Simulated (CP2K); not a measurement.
**GeSiH6O (SMILES [OH][GeH2][SiH3]): BLYP-D3(BJ)/DZVP-MOLOPT-SR-GTH (core potential)**

Aim: the vertical singlet–triplet gap of GeSiH6O at BLYP-D3(BJ)/DZVP-MOLOPT-SR-GTH (core potential), from 2 runs. 

The results are computed with CP2K 2026.2.

## 1. The system as given

GeSiH6O has 9 atoms, charge 0, and is taken as a singlet. As SMILES, `[OH][GeH2][SiH3]`. The coordinates come from a PBE0-D4/def2-TZVP relaxation. This is one conformer, not always the lowest.

Bond lengths: O1–Ge2 1.791 Å, Ge2–Si3 2.389 Å, O1–H4 0.960 Å, Ge2–H5 1.546 Å, Ge2–H6 1.536 Å, Si3–H7 1.488 Å, Si3–H8 1.488 Å, Si3–H9 1.486 Å. Some angles: O1–Ge2–Si3 109.9°, O1–Ge2–H5 109.2°, O1–Ge2–H6 103.6°, Si3–Ge2–H5 111.3°, Si3–Ge2–H6 113.0°, Ge2–O1–H4 112.4°, Ge2–Si3–H7 110.2°, Ge2–Si3–H8 109.3°, Ge2–Si3–H9 110.4°, H5–Ge2–H6 109.6°.

## 2. The energy at BLYP-D3(BJ)/DZVP-MOLOPT-SR-GTH (core potential)

Contents of gas.inp:

```
&force_eval
  method QUICKSTEP
  &dft
    basis_set_file_name BASIS_MOLOPT
    potential_file_name GTH_POTENTIALS
    &qs
      method GPW
      eps_default 1.0E-10
    &end qs
    &mgrid
      cutoff 400
      rel_cutoff 50
      ngrids 4
    &end mgrid
    &poisson
      periodic NONE
      poisson_solver MULTIPOLE
    &end poisson
    &scf
      scf_guess ATOMIC
      eps_scf 1.0E-06
      max_scf 80
      added_mos 10
      &diagonalization
        algorithm STANDARD
      &end diagonalization
      &mixing
        method BROYDEN_MIXING
        alpha 0.2
        nbuffer 4
      &end mixing
    &end scf
    &xc
      &xc_functional BLYP
      &end xc_functional
      &vdw_potential
        potential_type PAIR_POTENTIAL
        &pair_potential
          type DFTD3(BJ)
          parameter_file_name dftd3.dat
          reference_functional BLYP
          r_cutoff 15
        &end pair_potential
      &end vdw_potential
    &end xc
    &print
      &moments
        periodic F
        reference COM
        max_moment 1
      &end moments
      &mo ON
        energies T
        occupation_numbers T
        ndigits 6
        &each
          qs_scf 0
        &end each
        add_last NUMERIC
      &end mo
      &hirshfeld OFF
      &end hirshfeld
    &end print
  &end dft
  &subsys
    &cell
      abc 11 11.5 11
      periodic NONE
    &end cell
    &coord
      SCALED T
      O    0.34802727   0.58764783   0.40677273
      Ge   0.50727273   0.57863913   0.43943636
      Si   0.54722727   0.41252609   0.56360909
      H    0.32002727   0.52370870   0.35820909
      H    0.57885455   0.57276957   0.31862727
      H    0.53470909   0.69403913   0.50410909
      H    0.67997273   0.40190870   0.58706364
      H    0.50489091   0.30596087   0.49960000
      H    0.48190000   0.42249130   0.68137273
    &end coord
    &kind O
      basis_set DZVP-MOLOPT-SR-GTH-q6
      potential GTH-BLYP-q6
    &end kind
    &kind Ge
      basis_set DZVP-MOLOPT-SR-GTH-q4
      potential GTH-BLYP-q4
    &end kind
    &kind Si
      basis_set DZVP-MOLOPT-SR-GTH-q4
      potential GTH-BLYP-q4
    &end kind
    &kind H
      basis_set DZVP-MOLOPT-SR-GTH-q1
      potential GTH-BLYP-q1
    &end kind
  &end subsys
&end force_eval

&global
  project_name gas
  run_type ENERGY
  print_level MEDIUM
&end global
```

Started as:

```
$ OMP_NUM_THREADS=1 cp2k.psmp gas.inp > gas.out
```

Log:

```text
CP2K| version string:                                       CP2K version 2026.2
[...]
 GLOBAL| Method name                                                        CP2K
[...]
 GLOBAL| Run type                                                         ENERGY
[...]
 DFT| Spin restricted Kohn-Sham (RKS) calculation                            RKS
 DFT| Multiplicity                                                             1
[...]
 DFT| Charge                                                                   0
[...]
 FUNCTIONAL| BECKE88:
 FUNCTIONAL| LYP:
[...]
 QS| Method:                                                                 GPW
[...]
 QS| Density cutoff [a.u.]:                                                200.0
[...]
 QS| Relative density cutoff [a.u.]:                                        25.0
[...]
                             - Atoms:                                          9
[...]
                             - Spherical basis functions:                     69
[...]
 Number of electrons:                                                         20
[...]
     1 NoMix/Diag. 0.20E+00    1.4     1.11815104       -26.5025306886 -2.65E+01
[...]
    28 Broy./Diag. 0.20E+00    2.0     0.00000074       -27.3477642912  3.28E-08
  *** SCF run converged in    28 steps ***
[...]
  Overlap energy of the core charge distribution:               0.00000130937670
  Self energy of the core charge distribution:                -68.79886867861346
  Core Hamiltonian energy:                                     19.12195939271955
  Hartree energy:                                              30.28198386603252
  Exchange-correlation energy:                                 -7.93956344727528
  Dispersion energy:                                           -0.01327673339478
  Total energy:                                               -27.34776429115476
[...]
                     Mulliken Population Analysis
 #  Atom  Element  Kind  Atomic population                           Net charge
       1     O        1          6.527023                             -0.527023
       2     Ge       2          3.592449                              0.407551
       3     Si       3          4.223798                             -0.223798
       4     H        4          0.875265                              0.124735
       5     H        4          0.953780                              0.046220
       6     H        4          0.946825                              0.053175
       7     H        4          0.961468                              0.038532
       8     H        4          0.960833                              0.039167
       9     H        4          0.958559                              0.041441
 # Total charge                             20.000000                  0.000000
[...]
  Dipole moment [Debye]
    X=  0.1111060E+01 Y= -0.9214813E+00 Z= -0.4472063E+00  Total=      1.5111507
 ENERGY| Total FORCE_EVAL ( QS ) energy [hartree]            -27.347764291154757
[...]
```

Run time: 51 s. Hardware: 1 thread of Arm Neoverse V2, shared host; peak memory 1.6 GiB.

## 3. The triplet at the same level

Contents of molecule.xyz:

```xyz
9

O     -1.665400     1.003200    -0.854800
Ge     0.086300     0.899600    -0.495500
Si     0.525800    -1.010700     0.870400
H     -1.973400     0.267900    -1.389000
H      0.873700     0.832100    -1.824400
H      0.388100     2.226700     0.215900
H      1.986000    -1.132800     1.128400
H      0.060100    -2.236200     0.166300
H     -0.192800    -0.896100     2.165800
```

Contents of mol.inp:

```
&GLOBAL
    PROJECT_NAME mol
    RUN_TYPE ENERGY
    PRINT_LEVEL MEDIUM
&END GLOBAL

&FORCE_EVAL
    METHOD QS
    &DFT
        BASIS_SET_FILE_NAME BASIS_MOLOPT
        POTENTIAL_FILE_NAME GTH_POTENTIALS
        CHARGE 0
        MULTIPLICITY 3
        UKS T
        &QS
            METHOD GPW
            EPS_DEFAULT 1.0E-10
        &END QS
        &MGRID
            CUTOFF 400
            REL_CUTOFF 50
            NGRIDS 4
        &END MGRID
        &POISSON
            PERIODIC NONE
            POISSON_SOLVER MULTIPOLE
        &END POISSON
        &SCF
            SCF_GUESS ATOMIC
            EPS_SCF 1.0E-06
            MAX_SCF 50
            &OT ON
                MINIMIZER CG
                PRECONDITIONER FULL_SINGLE_INVERSE
            &END OT
            &OUTER_SCF
                EPS_SCF 1.0E-06
                MAX_SCF 8
            &END OUTER_SCF
        &END SCF
        &XC
            &XC_FUNCTIONAL BLYP
            &END XC_FUNCTIONAL
            &VDW_POTENTIAL
                POTENTIAL_TYPE PAIR_POTENTIAL
                &PAIR_POTENTIAL
                    TYPE DFTD3(BJ)
                    PARAMETER_FILE_NAME dftd3.dat
                    REFERENCE_FUNCTIONAL BLYP
                    R_CUTOFF 15
                &END PAIR_POTENTIAL
            &END VDW_POTENTIAL
        &END XC
        &PRINT
            &MOMENTS
                PERIODIC F
                REFERENCE COM
                MAX_MOMENT 1
            &END MOMENTS
            &MO_CUBES
                NLUMO 5
                NHOMO -1
                WRITE_CUBE F
            &END MO_CUBES
            &HIRSHFELD OFF
            &END HIRSHFELD
        &END PRINT
    &END DFT
    &SUBSYS
        &CELL
            ABC [angstrom] 11 11.5 11
            PERIODIC NONE
        &END CELL
        &TOPOLOGY
            COORD_FILE_NAME molecule.xyz
            COORD_FILE_FORMAT XYZ
            &CENTER_COORDINATES
            &END CENTER_COORDINATES
        &END TOPOLOGY
        &KIND O
            BASIS_SET DZVP-MOLOPT-SR-GTH-q6
            POTENTIAL GTH-BLYP-q6
        &END KIND
        &KIND Ge
            BASIS_SET DZVP-MOLOPT-SR-GTH-q4
            POTENTIAL GTH-BLYP-q4
        &END KIND
        &KIND Si
            BASIS_SET DZVP-MOLOPT-SR-GTH-q4
            POTENTIAL GTH-BLYP-q4
        &END KIND
        &KIND H
            BASIS_SET DZVP-MOLOPT-SR-GTH-q1
            POTENTIAL GTH-BLYP-q1
        &END KIND
    &END SUBSYS
&END FORCE_EVAL
```

Started as:

```
$ OMP_NUM_THREADS=1 cp2k.psmp -i mol.inp > mol.out 2>&1
```

Log, shortened:

```text
CP2K| version string:                                       CP2K version 2026.2
[...]
 GLOBAL| Method name                                                        CP2K
[...]
 GLOBAL| Run type                                                         ENERGY
[...]
 DFT| Spin unrestricted (spin-polarized) Kohn-Sham calculation               UKS
 DFT| Multiplicity                                                             3
[...]
 DFT| Charge                                                                   0
[...]
 FUNCTIONAL| BECKE88:
 FUNCTIONAL| LYP:
[...]
 QS| Method:                                                                 GPW
[...]
 QS| Density cutoff [a.u.]:                                                200.0
[...]
 QS| Relative density cutoff [a.u.]:                                        25.0
[...]
                             - Atoms:                                          9
[...]
                             - Spherical basis functions:                     69
[...]
 Number of electrons:                                                         11
[...]
     1 OT CG       0.80E-01    2.7     0.06606784       -25.8830224793 -2.59E+01
[...]
     7 OT CG       0.13E+00    3.1     0.00000089       -27.1543325821 -1.32E-10
  *** SCF run converged in     7 steps ***
[...]
  Overlap energy of the core charge distribution:               0.00000130937687
  Self energy of the core charge distribution:                -68.79886867861346
  Core Hamiltonian energy:                                     19.18291594814609
  Hartree energy:                                              30.35725038463122
  Exchange-correlation energy:                                 -7.88235481213839
  Dispersion energy:                                           -0.01327673345563
  Total energy:                                               -27.15433258205330
[...]
                     Mulliken Population Analysis
 #  Atom  Element  Kind  Atomic population (alpha,beta) Net charge  Spin moment
       1     O        1         3.342212     2.933183    -0.275395     0.409029
       2     Ge       2         2.362871     1.567378     0.069751     0.795493
       3     Si       3         2.352251     1.827846    -0.180097     0.524406
[...]
  Dipole moment [Debye]
    X=  0.6317195E-01 Y= -0.8897483E+00 Z= -0.6170606E+00  Total=      1.0846228
[...]
 HOMO - LUMO gap [eV] :    1.314911
 ENERGY| Total FORCE_EVAL ( QS ) energy [hartree]            -27.154332582053303
[...]
```

Wall time 4.3 min (1 thread of Arm Neoverse V2, shared host); peak memory 1.4 GiB.

## 4. Outcome

At BLYP-D3(BJ)/DZVP-MOLOPT-SR-GTH (core potential):

```
                                        quantity          value
                           singlet: total energy   -27.34776 Eh
                          singlet: dipole moment         1.51 D
                            singlet: HOMO energy       -6.15 eV
                            singlet: LUMO energy       -0.61 eV
                          singlet: HOMO–LUMO gap        5.54 eV
                      singlet: dispersion energy  -34.86 kJ/mol
                           triplet: total energy   -27.15433 Eh
                          triplet: dipole moment         1.08 D
     triplet: HOMO energy (highest over α and β)       -1.23 eV
                      triplet: dispersion energy  -34.86 kJ/mol
                                   triplet: ⟨S²⟩          2.004
vertical energy of the triplet above the singlet       5.264 eV
```

**Reading.** At this shape the triplet lies 5.26 eV (121 kcal/mol) above the singlet.
